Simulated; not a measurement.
# CsPbBr3: further runs on the relaxed cell

The task here is to estimate one member of a computed series from the others.

Program: an electronic-structure code. Level of theory: DFT PBE, scalar-relativistic, plane waves, PAW. These are calculated values, not measurements.

**Starting point**

The structure is cubic, space group Pm-3m (No. 221). Conventional cell: a = 6.003 Å, b = 6.003 Å, c = 6.003 Å, α = 90.00°, β = 90.00°, γ = 90.00°. Around Cs (site symmetry m-3m) lie 12 Br at 4.24 Å. Around Pb (site symmetry m-3m) lie 6 Br at 3.00 Å. Br (site symmetry 4/mmm) is surrounded by 2 Pb at 3.00 Å and 4 Cs at 4.24 Å.

Coordinates:

```cif
data_structure
_symmetry_space_group_name_H-M 'Pm-3m'
_symmetry_Int_Tables_number 221
_cell_length_a 6.0027
_cell_length_b 6.0027
_cell_length_c 6.0027
_cell_angle_alpha 90.000
_cell_angle_beta 90.000
_cell_angle_gamma 90.000
_cell_volume 216.29
loop_
_atom_site_label
_atom_site_type_symbol
_atom_site_symmetry_multiplicity
_atom_site_Wyckoff_symbol
_atom_site_fract_x
_atom_site_fract_y
_atom_site_fract_z
_atom_site_occupancy
Cs1 Cs 1 a 0.00000 0.00000 0.00000 1
Pb1 Pb 1 b 0.50000 0.50000 0.50000 1
Br1 Br 3 c 0.00000 0.50000 0.50000 1
```

This cell was relaxed beforehand with the same method: volume 43.26 Å³/atom, gap on the mesh 1.78 eV.

The first run:

input.yaml reads:

```yaml
crystal:
  lattice:
    - [6.0027199607, 0.0, 0.0]
    - [0.0, 6.0027199607, 0.0]
    - [0.0, 0.0, 6.0027199607]
  atoms:
    - { symbol: Cs, position: [0.0, 0.0, 0.0] }
    - { symbol: Pb, position: [0.5, 0.5, 0.5] }
    - { symbol: Br, position: [0.0, 0.5, 0.5] }
    - { symbol: Br, position: [0.5, 0.0, 0.5] }
    - { symbol: Br, position: [0.5, 0.5, 0.0] }
basis:
  ecutwfc: 420
kpoints:
  mp_grid: { grid: [6, 6, 6] }
hamiltonian:
  xc: pbesol
scf:
  occupations: { method: gaussian, width: 0.02 }
output:
  forces: true
  stress: true
  eigenvalues: true
relax:
  adjacent_minimum: "off"
  f_tol: 0.005
  max_steps: 50
  cell: { stress_tol: 0.05 }
```

Run with:

```
$ dft run input.yaml --threads 2 --pin off --max-ram 5120MiB --backend cpu --events-out ev --progress --plain --runs-dir out
```

Among the steps run: Relaxing with PBEsol; The cell under PBE+D3(BJ); Relaxing with LDA; The cell under r2SCAN.

One of the session's tables, all rows but one given; the rest of the session is left out.

```
functional  a (Å)  b (Å)  c (Å)  volume (Å³/atom)  gap on the mesh (eV)
       PBE  6.003  6.003  6.003             43.26                  1.78
    PBEsol  5.873  5.873  5.873             40.51                  1.43
PBE+D3(BJ)  5.920  5.920  5.920             41.49                  1.63
       LDA      ?      ?      ?                 ?                     ?
    r2SCAN  5.936  5.936  5.936             41.83                  2.03
```

**Question.** Estimate the row for LDA.

The run gave: a (Å): 5.774; b (Å): 5.774; c (Å): 5.774; volume (Å³/atom): 38.49; gap on the mesh (eV): 1.17. In the column «a (Å)» it is the lowest.

The volumes rise in the order LDA, PBEsol, PBE+D3(BJ), r2SCAN, PBE, over 12.4 %. PBEsol comes nearest to the reported cell (+0.1 %). Spin-orbit coupling is left out, which matters for the bands of Pb.

Wall times with 5 atoms in the input, where recorded: PBE+D3(BJ) cell relaxation, 14 s; LDA cell relaxation, 16 s; PBEsol cell relaxation, 16 s; PBE cell relaxation, 18 s; r2SCAN cell relaxation, 29 s. They ran on 2 threads of Arm Neoverse V2. The times give a sense of scale, and aren't a controlled comparison. The hosts were shared, so the times are rough. The program was a development build.
